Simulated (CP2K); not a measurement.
**C2H6GeN2 (SMILES C1=[N][GeH2][NH]C1) at PM3**

What is the vertical ionisation energy of C2H6GeN2 at PM3? 

Program for the calculation: CP2K 2026.2.

3 further runs of the same task are left out: 2 that didn't finish, 1 set aside as unsound or not needed.

### 1 The system as given

C2H6GeN2: 11 atoms, total charge 0, spin state singlet. As SMILES, `C1=[N][GeH2][NH]C1`. The shape comes from GFN2-xTB, which is rough for such elements, and wasn't checked as a minimum. This is one conformer, not always the lowest.

Bond lengths: C1–N2 1.259 Å, N2–Ge3 1.859 Å, Ge3–N4 1.828 Å, C1–C5 1.503 Å, N4–C5 1.451 Å, C1–H6 1.086 Å, Ge3–H7 1.503 Å, Ge3–H8 1.514 Å, N4–H9 1.006 Å, C5–H10 1.098 Å, C5–H11 1.097 Å. Some angles: C1–N2–Ge3 109.0°, N2–C1–C5 122.1°, N2–Ge3–N4 90.4°, Ge3–N4–C5 110.7°, C1–C5–N4 106.9°, N2–C1–H6 120.2°, C5–C1–H6 117.7°, N2–Ge3–H7 113.7°, N2–Ge3–H8 113.1°, N4–Ge3–H7 110.5°.

### 2 Energy and gradient at PM3

File molecule.xyz:

```xyz
11

C      0.410470     1.308150     0.066790
N      1.040030     0.700510     0.971680
Ge     0.565420    -1.096570     0.936560
N     -0.456620    -0.811650    -0.552340
C     -0.562370     0.606510    -0.839080
H      0.553300     2.375030    -0.076330
H      1.709530    -2.018310     0.621890
H     -0.116200    -1.556510     2.207490
H     -1.276530    -1.340230    -0.796540
H     -1.564020     1.016530    -0.656000
H     -0.302990     0.816520    -1.884120
```

File qs.inp:

```
&global
    project qs
    run_type ENERGY_FORCE
    print_level MEDIUM
&end global
&force_eval
    method QS
    &dft
        &qs
            method PM3
            eps_default 1.0E-10
            &se
                &coulomb
                    cutoff [angstrom] 50
                    rc_range [angstrom] 0
                &end coulomb
                &exchange
                    cutoff [angstrom] 50
                    rc_range [angstrom] 0
                &end exchange
            &end se
        &end qs
        # isolated system
        &poisson
            periodic NONE
            poisson_solver ANALYTIC
        &end poisson
        &scf
            scf_guess ATOMIC
            eps_scf 1.0E-06
            max_scf 100
            added_mos 8
            &diagonalization
                algorithm STANDARD
            &end diagonalization
            &mixing
                method DIRECT_P_MIXING
                alpha 0.4
            &end mixing
        &end scf
        &print
            &moments
                periodic F
                reference COM
                max_moment 1
            &end moments
            &mo ON
                energies T
                occupation_numbers T
                ndigits 6
                &each
                    qs_scf 0
                &end each
                add_last NUMERIC
            &end mo
            &hirshfeld OFF
            &end hirshfeld
        &end print
    &end dft
    # atoms, cell and kinds
    &subsys
        &cell
            abc 15.3 16.4 16.1
            periodic NONE
        &end cell
        &topology
            coord_file_name molecule.xyz
            coord_file_format XYZ
            &center_coordinates
            &end center_coordinates
        &end topology
    &end subsys
    &print
        &forces ON
        &end forces
    &end print
&end force_eval
```

The run is started by

```console
$ OMP_NUM_THREADS=1 cp2k.psmp -i qs.inp > qs.out 2>&1
```

The log of the run:

```text
CP2K| version string:                                       CP2K version 2026.2
[...]
 GLOBAL| Method name                                                        CP2K
[...]
 GLOBAL| Run type                                                   ENERGY_FORCE
[...]
                             - Atoms:                                         11
[...]
                             - Spherical basis functions:                     26
[...]
 Number of electrons:                                                         28
[...]
     1 P_Mix/Diag. 0.40E+00    0.0     0.75795392       -20.0725783173 -2.01E+01
[...]
    19 DIIS/Diag.  0.30E-06    0.0     0.00000090       -27.2346838127 -5.65E-12
  *** SCF run converged in    19 steps ***
  Core-core repulsion energy [eV]:                           1948.73957709365345
  Core Hamiltonian energy [eV]:                             -1140.40291728035663
  Two-electron integral energy [eV]:                        -3098.86019050308505
  Electronic energy [eV]:                                   -2689.83301253189893
  Total energy [eV]:                                         -741.09343543824571
  Atomic reference energy [eV]:                               742.20140605666745
  Heat of formation [kcal/mol]:                                25.55041146680647
[...]
 SE_DIPOLE| Moment [Debye]          2.02445059       0.13919758       0.84732778
 SE_DIPOLE| Derivative [a.u.]       0.00000000       0.00000000       0.00000000
 ENERGY| Total FORCE_EVAL ( QS ) energy [hartree]            -27.234683812661892
 FORCES| Atomic forces [hartree/bohr]
 FORCES|   Atom     x               y               z               |f|
 FORCES|      1 -1.75825443E-02  1.90863040E-02 -2.48270863E-02   3.59140235E-02
 FORCES|      2  2.81297765E-02 -3.14316580E-03  3.39599792E-02   4.42090942E-02
 FORCES|      3  5.33238107E-03 -7.36842512E-03  1.77010552E-02   1.99011389E-02
 FORCES|      4 -2.82365550E-02 -3.06689333E-02 -3.76208753E-02   5.61535107E-02
 FORCES|      5  7.73170253E-03  7.85951639E-03  1.42570953E-02   1.80226521E-02
 FORCES|      6  2.63216280E-03  8.62790903E-03  3.81932667E-04   9.02856400E-03
 FORCES|      7  2.05085623E-03 -1.54656250E-03  4.77873848E-04   2.61270554E-03
 FORCES|      8  5.72241750E-04  1.18035813E-04 -1.24161617E-03   1.37222585E-03
 FORCES|      9  7.62244202E-03  6.12343150E-03  6.31172231E-03   1.16376920E-02
 FORCES|     10 -8.66175139E-03  2.38426487E-03 -9.33719795E-04   9.03230252E-03
 FORCES|     11  4.09287764E-04 -1.47237498E-03 -8.46636091E-03   8.60317800E-03
 FORCES| Sum     6.52256027E-16  2.77555756E-17  8.46545056E-16
 FORCES| Total atomic force                                       1.06904014E-15
[...]
```

Run time: 0.42 s. Hardware: 1 thread of Arm Neoverse N1, shared host; peak memory 0.14 GiB.

### 3 The doublet cation

molecule.xyz is that of step 2.

File mol.inp:

```
&GLOBAL
   PROJECT_NAME mol
   RUN_TYPE ENERGY_FORCE
   PRINT_LEVEL MEDIUM
&END
&FORCE_EVAL
   METHOD Quickstep
   &DFT
      CHARGE 1
      MULTIPLICITY 2
      UNRESTRICTED_KOHN_SHAM T
      &QS
         METHOD PM3
         EPS_DEFAULT 1.0E-10
         &SE
            &COULOMB
               CUTOFF [angstrom] 50
               RC_RANGE [angstrom] 0
            &END
            &EXCHANGE
               CUTOFF [angstrom] 50
               RC_RANGE [angstrom] 0
            &END
         &END
      &END
      &POISSON
         PERIODIC NONE
         POISSON_SOLVER ANALYTIC
      &END
      # SCF settings
      &SCF
         SCF_GUESS ATOMIC
         EPS_SCF 1.0E-06
         MAX_SCF 150
         ADDED_MOS 4
         &DIAGONALIZATION
            ALGORITHM STANDARD
         &END
         &MIXING
            METHOD DIRECT_P_MIXING
            ALPHA 0.4
         &END
      &END
      # extra output
      &PRINT
         &MOMENTS
            PERIODIC F
            REFERENCE COM
            MAX_MOMENT 1
         &END
         &MO ON
            ENERGIES T
            OCCUPATION_NUMBERS T
            NDIGITS 6
            &EACH
               QS_SCF 0
            &END
            ADD_LAST NUMERIC
         &END
         &HIRSHFELD OFF
         &END
      &END
   &END
   &SUBSYS
      # box in angstrom
      &CELL
         ABC 15.3 16.4 16.1
         PERIODIC NONE
      &END
      &TOPOLOGY
         COORD_FILE_NAME molecule.xyz
         COORD_FILE_FORMAT XYZ
         &CENTER_COORDINATES
         &END
      &END
   &END
   &PRINT
      &FORCES ON
      &END
   &END
&END
```

The run is started by

```console
$ OMP_NUM_THREADS=1 cp2k.psmp -i mol.inp > mol.out 2>&1
```

The log of the run:

```text
CP2K| version string:                                       CP2K version 2026.2
[...]
 GLOBAL| Method name                                                        CP2K
[...]
 GLOBAL| Run type                                                   ENERGY_FORCE
[...]
                             - Atoms:                                         11
[...]
                             - Spherical basis functions:                     26
[...]
 Number of electrons:                                                         14
[...]
     1 P_Mix/Diag. 0.40E+00    0.0     0.37616939       -19.6886942600 -1.97E+01
[...]
    29 DIIS/Diag.  0.85E-07    0.0     0.00000024       -26.9312633130 -2.43E-12
  *** SCF run converged in    29 steps ***
  Core-core repulsion energy [eV]:                           1948.73957709365345
  Core Hamiltonian energy [eV]:                             -1109.46678293206355
  Two-electron integral energy [eV]:                        -3144.21947582894427
  Electronic energy [eV]:                                   -2681.57652084653591
  Total energy [eV]:                                         -732.83694375288235
  Atomic reference energy [eV]:                               742.20140605666745
  Heat of formation [kcal/mol]:                               215.94964798610189
[...]
 SE_DIPOLE| Moment [Debye]          4.14346972       1.11233188       4.06708071
 SE_DIPOLE| Derivative [a.u.]       0.00000000       0.00000000       0.00000000
 ENERGY| Total FORCE_EVAL ( QS ) energy [hartree]            -26.931263313031408
 FORCES| Atomic forces [hartree/bohr]
 FORCES|   Atom     x               y               z               |f|
 FORCES|      1 -9.26597343E-03  2.47702565E-02 -1.72499036E-02   3.15750383E-02
 FORCES|      2  1.81313116E-02 -1.51790717E-02  2.52758454E-02   3.46123827E-02
 FORCES|      3  2.96268513E-02 -4.24359212E-03  2.59752370E-02   3.96291727E-02
 FORCES|      4 -6.27675252E-02 -2.71741937E-03 -1.89577038E-02   6.56242418E-02
 FORCES|      5  1.98657424E-02 -1.17541720E-02  1.01662133E-02   2.52222159E-02
 FORCES|      6  1.78841014E-03  1.10004174E-02 -1.13979834E-03   1.12029788E-02
 FORCES|      7  3.31177468E-03 -2.48164571E-03  1.42032823E-03   4.37535704E-03
 FORCES|      8 -2.62975987E-03 -1.48444665E-03 -2.88997600E-03   4.17985408E-03
 FORCES|      9  1.50953901E-02  4.54799329E-04 -8.49596471E-03   1.73279849E-02
 FORCES|     10 -1.29001868E-02  1.25626439E-03 -1.34785286E-03   1.30311061E-02
 FORCES|     11 -2.56034935E-04  3.78609978E-04 -1.27564246E-02   1.27646100E-02
 FORCES| Sum    -2.08166817E-16  3.60822483E-16  1.38777878E-17
 FORCES| Total atomic force                                       4.16795970E-16
[...]
```

Wall time 0.48 s (1 thread of Arm Neoverse N1, shared host); peak memory 0.14 GiB.

### 4 Summary of results

Level: PM3.

| quantity | value |
| --- | --- |
| singlet C2H6GeN2: total energy | -27.23468 Eh |
| singlet C2H6GeN2: dipole moment | 2.20 D |
| singlet C2H6GeN2: HOMO energy | -8.92 eV |
| singlet C2H6GeN2: LUMO energy | -0.47 eV |
| singlet C2H6GeN2: HOMO–LUMO gap | 8.45 eV |
| singlet C2H6GeN2: heat of formation at this unrelaxed shape | 25.6 kcal/mol |
| singlet C2H6GeN2: largest force on an atom | 2.888 eV/Å |
| doublet cation: total energy | -26.93126 Eh |
| doublet cation: HOMO energy (highest over α and β) | -14.58 eV |
| doublet cation: LUMO energy (lowest over α and β) | -7.63 eV |
| doublet cation: heat of formation at this unrelaxed shape | 215.9 kcal/mol |
| doublet cation: largest force on an atom | 3.375 eV/Å |
| vertical ionisation energy (to the doublet cation) | 8.256 eV |

The vertical ionisation energy comes to 8.26 eV (797 kJ/mol). The largest force (singlet C2H6GeN2) is 2.89 eV/Å: the shape isn't a stationary point for this species at this level.
